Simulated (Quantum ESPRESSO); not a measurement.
Ta2Rh, 3 atoms in the cell. Symmetry: P4/mmm, No. 123, tetragonal system. The conventional cell has a = 4.033 Å, b = 4.033 Å, c = 2.657 Å, α = 90.00°, β = 90.00°, γ = 90.00°. Ta (site symmetry mmm) is surrounded by 4 Rh at 2.41 Å and 2 Ta at 2.66 Å. Rh (site symmetry 4/mmm) has 8 Ta at 2.41 Å and 2 Rh at 2.66 Å as nearest neighbours. The cell was built by a generator and needn't be a form met in nature.

```yaml
Program: Quantum ESPRESSO 7.5
Task: single point
Functional: PBE
Potentials_or_basis: SSSP 1.3 efficiency PBE
Cutoff: 816 eV
Density_cutoff: 5987 eV
k_mesh: 7 × 7 × 10
Occupations: fermi-dirac, width 0.05 eV
Spin: no spin polarisation
Mixing_beta: 0.5
Most_SCF_iterations: 120
SCF_threshold: 6e-10 Ry
```

Potentials or basis: SSSP 1.3 efficiency PBE.

Run with:

```console
$ OMP_NUM_THREADS=1 pw.x -in pw.in > pw.out
```

Hardware: 1 thread of Intel(R) Xeon(R) 6975P-C (Granite Rapids) (shared host).

How long does it take, and how much memory?

It took 37 s on 1 thread of Intel(R) Xeon(R) 6975P-C (Granite Rapids) (shared host), peak memory 0.39 GiB. Counts: scf iterations 10, k pools 1, bands 30, k points 60, g dense 45417.
